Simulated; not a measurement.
**ZrBr: one candidate of a structure search**

Aim: relax a trial structure of ZrBr and see where it ends.

Program: an electronic-structure code. Level of theory: DFT PBE, scalar-relativistic, plane waves, PAW. These are calculated values, not measurements.

1 further run of the same task is left out (it didn't finish).

**1. The structure to begin with**

It takes space group Fmmm (No. 69, orthorhombic). Conventional cell: a = 4.668 Å, b = 5.999 Å, c = 8.473 Å, α = 90.00°, β = 90.00°, γ = 90.00°. Around Zr (site symmetry mmm) lie 2 Br at 2.33 Å. Br (site symmetry mmm) has 2 Zr at 2.33 Å as nearest neighbours.

Coordinates:

```
CELL_PARAMETERS angstrom
0.00000 2.99965 4.23640
2.33404 0.00000 4.23640
2.33404 2.99965 0.00000
ATOMIC_POSITIONS crystal
Zr 0.00000 0.00000 0.00000
Br 0.50000 0.50000 0.50000
```

A structure generator made this guess: random cell by space group and Wyckoff sites (Fmmm, No. 69). Its size is a rough estimate.

**2. The guess as it stands, on a coarse mesh**

The input, input.yaml:

```yaml
crystal:
  lattice:
    - [0.0, 2.99965264, 4.23640271]
    - [2.3340363, 0.0, 4.23640271]
    - [2.3340363, 2.99965264, 0.0]
  atoms:
    - { symbol: Zr, position: [0.0, 0.0, 0.0] }
    - { symbol: Br, position: [0.5, 0.5, 0.5] }
basis:
  ecutwfc: 420
kpoints:
  mp_grid: { grid: [6, 6, 6] }
hamiltonian:
  xc: pbe
scf:
  occupations: { method: gaussian, width: 0.1 }
  lower_state_search: "off"
output:
  forces: true
  stress: true
  eigenvalues: true
```

The run is started by

```sh
$ dft run input.yaml --threads 1 --pin off --max-ram 2560MiB --backend cpu --events-out ev --progress --plain --runs-dir out
```

The log of the run:

```text
[... 32 lines left out ...]
SCF 1 converged in 7 iterations: F = -6965.024940 eV  dr2 = 1.51e-8
SCF converged after 7 iterations
Free energy (F): -6965.024940 eV
Harris-Foulkes:  -6965.024940 eV  (|F-HF|=2.29e-8)
Internal energy: -6965.006400 eV  (E = F + TS)
E sigma→0 (E₀):  -6965.015670 eV
Entropy (-TS):   -0.018540 eV (-9.270 meV/atom)
Fermi energy:    8.731728 eV
--- Per-component energies (eV) ---
  E_band       = -179.273216
  E_kinetic    = 473.284889
  E_local      = -1250.940593  (includes V_loc(G=0)·N_el)
  E_nonlocal   = 153.330121
  E_hartree    = 416.697702
  E_xc         = -426.600715
  E_vxc        = -295.267872  (∫ρ·V_xc dr)
  E_paw        = -5201.862527  (= ΣΔE_a)
  E_vpaw       = -93.074357  (= ΣTr[D̂ρ^β])
  E_aug_tail   = 0.000026  (compensation charges beyond the density's cutoff)
  E_ewald      = -1128.915302
  E_smearing   = -0.018540  (= −TS)
  E_closure    = -0.000000  (closes the sum)
  Σ components = -6965.024940   (vs F -6965.024940, Δ=0.00e0)
--- Forces (eV/Å), atoms counted from 1 ---
  atom   1  Zr     0.00000000     0.00000000     0.00000000
  atom   2  Br     0.00000000     0.00000000    -0.00000000
  max |Σ_I F_I| component: 3.06e-30 eV/Å
--- Stress (GPa, compression-positive) ---
       45.082600       0.000000       0.000000
        0.000000      -3.116397       0.000000
        0.000000       0.000000      -3.783179
  P = ⅓ Tr σ = 12.7277 GPa (127.277 kbar)
--- Band table (eV; the first three rows and the last of 46) ---
  k-point 0: bands = ["-41.0501", "-19.5101", "-19.0805", "-19.0702", "-9.8439", "3.1105", "3.3517", "3.9737", "6.3175", "6.4251", "7.9455", "8.4617", "9.9053", "11.5449"]
  k-point 1: bands = ["-41.0482", "-19.5585", "-19.0975", "-19.0679", "-9.5768", "2.5264", "2.8839", "2.9446", "6.8630", "7.3943", "8.6471", "8.9279", "9.7525", "12.8046"]
  k-point 2: bands = ["-41.0445", "-19.6585", "-19.1236", "-19.0632", "-8.9888", "0.9554", "1.9135", "2.5012", "8.0607", "8.9359", "9.5409", "9.9925", "10.5293", "12.0233"]
  k-point 45: bands = ["-41.0498", "-19.5118", "-19.0808", "-19.0803", "-9.8069", "2.2585", "3.3190", "3.9094", "6.3008", "7.5238", "8.9737", "9.8834", "10.1424", "11.2466"]
```

It took 1.4 s on 1 thread of Intel Xeon 6975P-C (Granite Rapids), shared host; peak memory 0.37 GiB.

The probe gives pressure 12.7 GPa, largest force 0.00 eV/Å, gap on this mesh none (metal). A cheap, loose relaxation comes first.

**3. Rough relaxation on the coarse mesh**

Changes to input.yaml since step 2:

```diff
@@ -21 +21,6 @@
   eigenvalues: true
+relax:
+  adjacent_minimum: "off"
+  f_tol: 0.04
+  max_steps: 70
+  cell: { stress_tol: 0.4 }
```

The run is started by

```sh
$ dft run input.yaml --threads 1 --pin off --max-ram 2560MiB --backend cpu --events-out ev --progress --plain --runs-dir out
```

The log of the run:

```text
Warning: RAYON_NUM_THREADS=1 ignored (pool sized by the plan → 1); use --threads N
Engine: dft, x86_64-unknown-linux-gnu
Pseudopotentials: kind: paw
Pseudopotential: Zr, paw, valence charge 12, recommended cutoff 420 eV (normal), Zr.paw
Pseudopotential: Br, paw, valence charge 7, recommended cutoff 420 eV (normal), Br.paw
Functional definition: PBE
  parameter kappa = 0.804
  parameter beta = 0.06672455060314922
  exchange = pbe_x(kappa = kappa, mu = beta*pi^2/3)
  correlation = pbe_c(beta = beta)
Crystal: 2 atoms, lattice volume = 59.321 Å³
Basis set: ecut = 420 eV, 1151 PW (Γ), exchange–correlation on 72×72×54 points (8 copies of the dense FFT grid, shifted against one another)
Bands: 14, of which v1, the nominal top of the filled ones, is band 10 counted from 1 (9 counted from 0)
Symmetry: 8 space group operations
Space group: Fmmm (ITA 69), of the structure as read, at distance tolerance 3.9e-5 Å
k-points: 46 of 216
Non-local potential: Zr, projectors of the file, l = 0: 3, l = 1: 2, l = 2: 2, l = 3: 2
Non-local potential: Br, projectors of the file, l = 0: 2, l = 1: 2, l = 2: 2
PAW form: soft (Blöchl's): semilocal exchange-correlation on the pseudo side does not see the compensation charge
PAW one-centre angular grid: Zr, 590 points (default); XC on 64 Gauss nodes
PAW one-centre angular grid: Br, 110 points (default); XC on 64 Gauss nodes
Initial density: superposition of atomic densities (neutral atoms: chi_scale 0, normalization atom), corrected by the library's trained network
Initial wavefunctions: pseudopotential atomic-orbital guess
Functional: x = pbe(κ = 0.804, μ = 0.2195149727645171), c = pbe(β = 0.06672455060314922)
SCF iter   1: F=—  HF=-6965.047047 eV  |F-HF|=—  |Δ(HF+E_count)|=         —  Δρ=1.07e-2  dr2=1.05e-1  ethr=1.77e-3  ⟨swp⟩=5.9  Hψ=3823  notcnv=0
preconditioner: auto → Kerker (q_TF=auto, 2.257 Å⁻¹)  [metal: Δε(μ)=0.017 eV  Ē_g=6.426 eV  σ=0.100 eV  W_gap=0.09  n_scr=12 (ndim 8)  ℏωp=14.5 eV  f_vac=0.000  D(μ)=4.17/eV (n_scr^D=44)]
SCF iter   2: F=—  HF=-6965.029738 eV  |F-HF|=—  |Δ(HF+E_count)|=   1.73e-2  Δρ=5.74e-3  dr2=3.01e-2  ethr=5.52e-4  ⟨swp⟩=1.1  Hψ=1021  notcnv=0  defer=1
SCF iter   3: F=—  HF=-6965.024781 eV  |F-HF|=—  |Δ(HF+E_count)|=   4.96e-3  Δρ=1.07e-3  dr2=1.16e-3  ethr=1.58e-4  ⟨swp⟩=2.2  Hψ=868  notcnv=0  defer=1
SCF iter   4: F=—  HF=-6965.024902 eV  |F-HF|=—  |Δ(HF+E_count)|=   1.20e-4  Δρ=3.16e-4  dr2=7.83e-5  ethr=6.09e-6  ⟨swp⟩=2.5  Hψ=941  notcnv=0  defer=1
SCF iter   5: F=—  HF=-6965.024936 eV  |F-HF|=—  |Δ(HF+E_count)|=   3.41e-5  Δρ=7.59e-5  dr2=4.82e-6  ethr=4.12e-7  ⟨swp⟩=2.2  Hψ=852  notcnv=0  defer=2
SCF iter   6: F=—  HF=-6965.024939 eV  |F-HF|=—  |Δ(HF+E_count)|=   3.50e-6  Δρ=2.25e-5  dr2=5.85e-7  ethr=2.54e-8  ⟨swp⟩=2.3  Hψ=936  notcnv=0  defer=2
SCF iter   7: F=-6965.024940 eV  HF=-6965.024940 eV  |F-HF|=2.29e-8  |Δ(HF+E_count)|=   3.46e-7  Δρ=5.56e-6  dr2=1.51e-8  ethr=5.26e-10  ⟨swp⟩=7.2  Hψ=3208  notcnv=0
SCF 1 converged in 7 iterations: F = -6965.024940 eV  dr2 = 1.51e-8
relax step   1: F+E_penalty+E_count = -6965.02493956 eV  Δ(F+E_penalty+E_count) = +0.000e0 eV  max|allowed force component| = 1.420e-29 eV/Å  Δτ_max = 0.0000 Å  P = +12.728 GPa  Ω = 59.321 Å³  (7 SCF iters, dr2 threshold 1.00e-7 eV, accepted)
Crystal: 2 atoms, lattice volume = 61.484 Å³
Basis set: ecut = 420 eV, 1223 PW (Γ), exchange–correlation on 72×72×54 points (8 copies of the dense FFT grid, shifted against one another)
Initial density: handed on by an earlier stage of this run
Initial wavefunctions: those handed on with the density
iter 1 solved again at ethr=2.51e-4 eV; its pass at ethr=3.10e-3 eV (dr2=4.78e-2 eV) is discarded
SCF iter   1: F=—  HF=-6965.641212 eV  |F-HF|=—  |Δ(HF+E_count)|=         —  Δρ=8.11e-3  dr2=4.96e-2  ethr=2.51e-4  ⟨swp⟩=1.0  Hψ=4235  notcnv=0
preconditioner: auto → Kerker (q_TF=auto, 2.243 Å⁻¹)  [metal: Δε(μ)=0.022 eV  Ē_g=5.984 eV  σ=0.100 eV  W_gap=0.12  n_scr=12 (ndim 8)  ℏωp=14.2 eV  f_vac=0.000  D(μ)=4.85/eV (n_scr^D=56)]
SCF iter   2: F=—  HF=-6965.629142 eV  |F-HF|=—  |Δ(HF+E_count)|=   1.21e-2  Δρ=4.38e-3  dr2=1.41e-2  ethr=2.51e-4  ⟨swp⟩=1.1  Hψ=647  notcnv=0
SCF iter   3: F=—  HF=-6965.624680 eV  |F-HF|=—  |Δ(HF+E_count)|=   4.46e-3  Δρ=6.85e-4  dr2=2.17e-4  ethr=7.44e-5  ⟨swp⟩=2.2  Hψ=895  notcnv=0
SCF iter   4: F=—  HF=-6965.624695 eV  |F-HF|=—  |Δ(HF+E_count)|=   1.54e-5  Δρ=1.93e-4  dr2=3.15e-5  ethr=1.14e-6  ⟨swp⟩=2.6  Hψ=1042  notcnv=0
SCF iter   5: F=—  HF=-6965.624698 eV  |F-HF|=—  |Δ(HF+E_count)|=   2.54e-6  Δρ=5.37e-5  dr2=2.28e-6  ethr=1.66e-7  ⟨swp⟩=2.4  Hψ=866  notcnv=0
SCF iter   6: F=-6965.624699 eV  HF=-6965.624699 eV  |F-HF|=1.27e-7  |Δ(HF+E_count)|=   1.29e-6  Δρ=1.48e-5  dr2=1.46e-7  ethr=1.05e-9  ⟨swp⟩=7.1  Hψ=3304  notcnv=0
SCF 2 converged in 6 iterations: F = -6965.624699 eV  dr2 = 1.46e-7
relax step   2: F+E_penalty+E_count = -6965.62469937 eV  Δ(F+E_penalty+E_count) = -5.998e-1 eV  max|allowed force component| = 1.578e-30 eV/Å  Δτ_max = 0.0000 Å  P = +4.129 GPa  Ω = 61.484 Å³  energy of the carried Pulay correction = -4.615e-4 eV  (6 SCF iters, dr2 threshold 2.00e-7 eV, accepted)
Crystal: 2 atoms, lattice volume = 58.868 Å³
Basis set: ecut = 420 eV, 1145 PW (Γ), exchange–correlation on 72×72×54 points (8 copies of the dense FFT grid, shifted against one another)
iter 1 solved again at ethr=2.48e-4 eV; its pass at ethr=3.10e-3 eV (dr2=4.71e-2 eV) is discarded
SCF iter   1: F=—  HF=-6966.035351 eV  |F-HF|=—  |Δ(HF+E_count)|=         —  Δρ=8.31e-3  dr2=4.78e-2  ethr=2.48e-4  ⟨swp⟩=1.0  Hψ=4614  notcnv=0
preconditioner: auto → Kerker (q_TF=auto, 2.260 Å⁻¹)  [metal: Δε(μ)=0.012 eV  Ē_g=5.955 eV  σ=0.100 eV  W_gap=0.07  n_scr=12 (ndim 8)  ℏωp=14.5 eV  f_vac=0.000  D(μ)=3.63/eV (n_scr^D=36)]
SCF iter   2: F=—  HF=-6966.022517 eV  |F-HF|=—  |Δ(HF+E_count)|=   1.28e-2  Δρ=4.26e-3  dr2=1.28e-2  ethr=2.48e-4  ⟨swp⟩=1.0  Hψ=644  notcnv=0
SCF iter   3: F=—  HF=-6966.018369 eV  |F-HF|=—  |Δ(HF+E_count)|=   4.15e-3  Δρ=7.85e-4  dr2=3.24e-4  ethr=6.76e-5  ⟨swp⟩=2.8  Hψ=1080  notcnv=0
SCF iter   4: F=—  HF=-6966.018363 eV  |F-HF|=—  |Δ(HF+E_count)|=   5.94e-6  Δρ=1.90e-4  dr2=2.50e-5  ethr=1.70e-6  ⟨swp⟩=2.4  Hψ=880  notcnv=0
SCF iter   5: F=—  HF=-6966.018367 eV  |F-HF|=—  |Δ(HF+E_count)|=   4.26e-6  Δρ=5.13e-5  dr2=2.30e-6  ethr=1.32e-7  ⟨swp⟩=2.3  Hψ=892  notcnv=0
SCF iter   6: F=-6966.018369 eV  HF=-6966.018368 eV  |F-HF|=9.15e-8  |Δ(HF+E_count)|=   1.18e-6  Δρ=1.53e-5  dr2=1.87e-7  ethr=1.05e-9  ⟨swp⟩=4.8  Hψ=3252  notcnv=0
SCF 3 converged in 6 iterations: F = -6966.018369 eV  dr2 = 1.87e-7
relax step   3: F+E_penalty+E_count = -6966.01836858 eV  Δ(F+E_penalty+E_count) = -3.937e-1 eV  max|allowed force component| = 0.000e0 eV/Å  Δτ_max = 0.0000 Å  P = +0.387 GPa  Ω = 58.868 Å³  energy of the carried Pulay correction = -3.701e-4 eV  (6 SCF iters, dr2 threshold 2.00e-7 eV, accepted)
[... from here on, the SCF cycles and remarks between the steps are left out ...]
relax step   4: F+E_penalty+E_count = -6966.22175101 eV  Δ(F+E_penalty+E_count) = -2.034e-1 eV  max|allowed force component| = 2.958e-30 eV/Å  Δτ_max = 0.0000 Å  P = +0.089 GPa  Ω = 54.705 Å³  energy of the carried Pulay correction = -1.499e-5 eV  (6 SCF iters, dr2 threshold 2.00e-7 eV, accepted)
relax step   5: F+E_penalty+E_count = -6966.33450276 eV  Δ(F+E_penalty+E_count) = -1.128e-1 eV  max|allowed force component| = 0.000e0 eV/Å  Δτ_max = 0.0000 Å  P = +0.045 GPa  Ω = 51.817 Å³  energy of the carried Pulay correction = +2.829e-4 eV  (5 SCF iters, dr2 threshold 2.00e-7 eV, accepted)
relax step   6: F+E_penalty+E_count = -6966.46726547 eV  Δ(F+E_penalty+E_count) = -1.328e-1 eV  max|allowed force component| = 3.944e-31 eV/Å  Δτ_max = 0.0000 Å  P = -0.073 GPa  Ω = 49.177 Å³  energy of the carried Pulay correction = +6.012e-4 eV  (5 SCF iters, dr2 threshold 2.00e-7 eV, accepted)
relax step   7: F+E_penalty+E_count = -6966.58633365 eV  Δ(F+E_penalty+E_count) = -1.191e-1 eV  max|allowed force component| = 3.180e-30 eV/Å  Δτ_max = 0.0000 Å  P = +0.444 GPa  Ω = 46.499 Å³  energy of the carried Pulay correction = +9.593e-4 eV  (5 SCF iters, dr2 threshold 2.00e-7 eV, accepted)
relax step   8: F+E_penalty+E_count = -6966.71135682 eV  Δ(F+E_penalty+E_count) = -1.250e-1 eV  max|allowed force component| = 2.130e-29 eV/Å  Δτ_max = 0.0000 Å  P = +0.903 GPa  Ω = 44.367 Å³  energy of the carried Pulay correction = +1.265e-3 eV  (5 SCF iters, dr2 threshold 2.00e-7 eV, accepted)
relax step   9: F+E_penalty+E_count = -6966.81589876 eV  Δ(F+E_penalty+E_count) = -1.045e-1 eV  max|allowed force component| = 4.733e-30 eV/Å  Δτ_max = 0.0000 Å  P = -0.661 GPa  Ω = 43.719 Å³  energy of the carried Pulay correction = +1.235e-3 eV  (5 SCF iters, dr2 threshold 2.00e-7 eV, accepted)
relax step  10: F+E_penalty+E_count = -6966.81985640 eV  Δ(F+E_penalty+E_count) = -3.958e-3 eV  max|allowed force component| = 2.485e-29 eV/Å  Δτ_max = 0.0000 Å  P = -0.338 GPa  Ω = 43.405 Å³  energy of the carried Pulay correction = +1.245e-3 eV  (4 SCF iters, dr2 threshold 2.00e-7 eV, accepted)
relax step  11: F+E_penalty+E_count = -6966.82031188 eV  Δ(F+E_penalty+E_count) = -4.555e-4 eV  max|allowed force component| = 4.063e-29 eV/Å  Δτ_max = 0.0000 Å  P = +0.070 GPa  Ω = 43.195 Å³  energy of the carried Pulay correction = +1.307e-3 eV  (4 SCF iters, dr2 threshold 2.00e-7 eV, accepted)
relax step  12: F+E_penalty+E_count = -6966.82263229 eV  Δ(F+E_penalty+E_count) = -2.320e-3 eV  max|allowed force component| = 4.418e-29 eV/Å  Δτ_max = 0.0000 Å  P = +0.149 GPa  Ω = 43.195 Å³  stress off target by 4.96e-1 GPa  SCF on the basis re-selected at this cell (its energy is not comparable with the rows above)  (4 SCF iters)
relax step  13: F+E_penalty+E_count = -6966.82279057 eV  Δ(F+E_penalty+E_count) = -1.583e-4 eV  max|allowed force component| = 1.262e-29 eV/Å  Δτ_max = 0.0000 Å  P = -0.016 GPa  Ω = 43.280 Å³  energy of the carried Pulay correction = -1.207e-5 eV  (3 SCF iters, dr2 threshold 2.00e-7 eV, accepted)
iter 1 solved again at ethr=2.76e-7 eV; its pass at ethr=3.10e-3 eV (dr2=5.24e-5 eV) is discarded
SCF iter   1: F=—  HF=-6966.822800 eV  |F-HF|=—  |Δ(HF+E_count)|=         —  Δρ=2.17e-5  dr2=1.93e-7  ethr=2.76e-7  ⟨swp⟩=3.6  Hψ=5709  notcnv=0
preconditioner: auto → none  [insulator: Δε(μ)=0.188 eV  Ē_g=6.907 eV  σ=0.100 eV  W_gap=0.50  n_scr=14 (ndim 8)  ℏωp=16.9 eV  f_vac=0.000  D(μ)=1.95/eV (n_scr^D=14)  ε∞_Penn≈7.0]
SCF iter   2: F=—  HF=-6966.822798 eV  |F-HF|=—  |Δ(HF+E_count)|=   1.27e-6  Δρ=1.05e-5  dr2=3.33e-8  ethr=1.02e-9  ⟨swp⟩=1.9  Hψ=982  notcnv=0
SCF iter   3: F=-6966.822799 eV  HF=-6966.822799 eV  |F-HF|=3.98e-10  |Δ(HF+E_count)|=   2.66e-8  Δρ=1.33e-6  dr2=5.03e-10  ethr=6.74e-12  ⟨swp⟩=5.3  Hψ=3316  notcnv=0
SCF 14 converged in 3 iterations: F = -6966.822799 eV  dr2 = 5.03e-10
relax step  14: F+E_penalty+E_count = -6966.82279852 eV  Δ(F+E_penalty+E_count) = -7.955e-6 eV  max|allowed force component| = 0.000e0 eV/Å  Δτ_max = 0.0000 Å  P = -0.016 GPa  Ω = 43.280 Å³  stress off target by 1.00e-1 GPa  SCF on the basis re-selected at this cell (its energy is not comparable with the rows above)  (3 SCF iters)
basis re-selected at this cell: Δ(F+E_penalty+E_count) = -7.955e-6 eV, ΔP = -0.000 GPa vs the last step (what re-selecting the basis moved, of the pressure what is left beyond the Pulay correction that the steps carried, after the strain that the cell walked since its last selection, with what the two solves' SCF thresholds leave and, on support functions, any second-order correction that the steps lacked; it is no measure of the basis error at this ecutwfc). This SCF's stress stands 1.00e-1 GPa from its target on what of the cell is left free (relax.cell.stress_tol is 4.00e-1 GPa) and its largest allowed force component is 0.00e0 eV/Å (relax.f_tol is 4.00e-2 eV/Å): within both
SCF converged after 3 iterations
Free energy (F): -6966.822799 eV
Harris-Foulkes:  -6966.822799 eV  (|F-HF|=3.98e-10)
Internal energy: -6966.813068 eV  (E = F + TS)
E sigma→0 (E₀):  -6966.817933 eV
Entropy (-TS):   -0.009730 eV (-4.865 meV/atom)
Fermi energy:    13.659671 eV
--- Per-component energies (eV) ---
  E_band       = -94.883607
  E_kinetic    = 469.425274
  E_local      = -833.065149  (includes V_loc(G=0)·N_el)
  E_nonlocal   = 152.025036
  E_hartree    = 252.347495
  E_xc         = -426.408282
  E_vxc        = -295.259873  (∫ρ·V_xc dr)
  E_paw        = -5201.522034  (= ΣΔE_a)
  E_vpaw       = -92.704187  (= ΣTr[D̂ρ^β])
  E_aug_tail   = 0.000026  (compensation charges beyond the density's cutoff)
  E_ewald      = -1379.615434
  E_smearing   = -0.009730  (= −TS)
  E_closure    = 0.000000  (closes the sum)
  Σ components = -6966.822799   (vs F -6966.822799, Δ=0.00e0)
--- Forces (eV/Å), atoms counted from 1 ---
  atom   1  Zr     0.00000000     0.00000000     0.00000000
  atom   2  Br     0.00000000     0.00000000     0.00000000
  max |Σ_I F_I| component: 0.00e0 eV/Å
--- Stress (GPa, compression-positive) ---
       -0.100228       0.000000       0.000000
        0.000000       0.021093       0.000000
        0.000000       0.000000       0.031058
  P = ⅓ Tr σ = -0.0160 GPa (-0.160 kbar)
--- Band table (eV; the first three rows and the last of 46) ---
  k-point 0: bands = ["-36.4641", "-14.5079", "-14.5078", "-14.5067", "-5.5302", "7.8394", "7.8394", "7.8396", "12.1908", "12.1986", "12.1992", "12.6541", "12.7566", "12.7581"]
  k-point 1: bands = ["-36.4612", "-14.5630", "-14.5113", "-14.5105", "-5.3513", "6.7490", "7.3498", "7.3505", "12.3576", "12.6208", "12.6249", "13.7122", "13.7159", "14.0062"]
  k-point 2: bands = ["-36.4554", "-14.6706", "-14.5180", "-14.5174", "-4.9759", "5.2662", "6.6399", "6.6413", "12.9914", "13.6605", "13.6619", "15.5777", "15.7400", "15.7464"]
  k-point 45: bands = ["-36.4488", "-14.6564", "-14.5681", "-14.5666", "-5.0971", "5.7997", "7.1160", "7.1178", "10.3972", "13.7530", "14.7827", "15.2496", "15.2531", "15.3017"]
--- Relaxed structure (12 steps of the walk, 12 accepted, 2 SCFs on fresh bases) ---
  F+E_penalty+E_count = -6966.82279852 eV   max|allowed force component| = 0.000e0 eV/Å   (the final SCF, on the basis selected at the relaxed cell)
  cell:  # Å, volume = 43.2801 Å³
    - [0.0, 2.785988528444807, 2.7858125644699046]
    - [2.7882187125194737, 0.0, 2.7858125644699046]
    - [2.7882187125194737, 2.785988528444807, 0.0]
  atoms:
    - { symbol: Zr, position: [-9.087849671905143e-35, -9.087849671905143e-35, 9.087849671905143e-35] }
    - { symbol: Br, position: [0.4999999999999999, 0.4999999999999999, 0.5000000000000001] }
```

Run time: 17 s. Hardware: 1 thread of Intel Xeon 6975P-C (Granite Rapids), shared host; peak memory 0.39 GiB.

Step by step:

| step | E - E(step 1) (eV/cell) | largest force component (eV/Å) | pressure (GPa) | volume (Å³) |
| --- | --- | --- | --- | --- |
| 1 | 0.0000 | 0.0000 | 12.73 | 59.32 |
| 2 | -0.5998 | 0.0000 | 4.13 | 61.48 |
| 3 | -0.9934 | 0.0000 | 0.39 | 58.87 |
| 4 | -1.1968 | 0.0000 | 0.09 | 54.71 |
| 5 | -1.3096 | 0.0000 | 0.04 | 51.82 |
| 6 | -1.4423 | 0.0000 | -0.07 | 49.18 |
| 7 | -1.5614 | 0.0000 | 0.44 | 46.50 |
| 8 | -1.6864 | 0.0000 | 0.90 | 44.37 |
| 9 | -1.7910 | 0.0000 | -0.66 | 43.72 |
| 10 | -1.7949 | 0.0000 | -0.34 | 43.41 |
| 11 | -1.7954 | 0.0000 | 0.07 | 43.19 |
| 12 | -1.7977 | 0.0000 | 0.15 | 43.19 |
| 13 | -1.7979 | 0.0000 | -0.02 | 43.28 |
| 14 | -1.7979 | 0.0000 | -0.02 | 43.28 |

Step 1 is the start. Steps 12, 14 each repeat the geometry before them on a plane-wave basis chosen anew, so the energy can jump there without any move.

Lengths and angles in the start's conventional setting:

|  | before | after | change |
| --- | --- | --- | --- |
| a (Å) | 4.668 | 5.576 | +19.5 % |
| b (Å) | 5.999 | 5.572 | -7.1 % |
| c (Å) | 8.473 | 5.572 | -34.2 % |
| volume (Å³/atom) | 29.66 | 21.64 | -27.0 % |
| shortest distance (Å) | 2.334 | 2.786 | +19.4 % |
| space group (0.01 Å) | Fmmm | Fm-3m | changed |

(Part 1 of 2 ends here.)
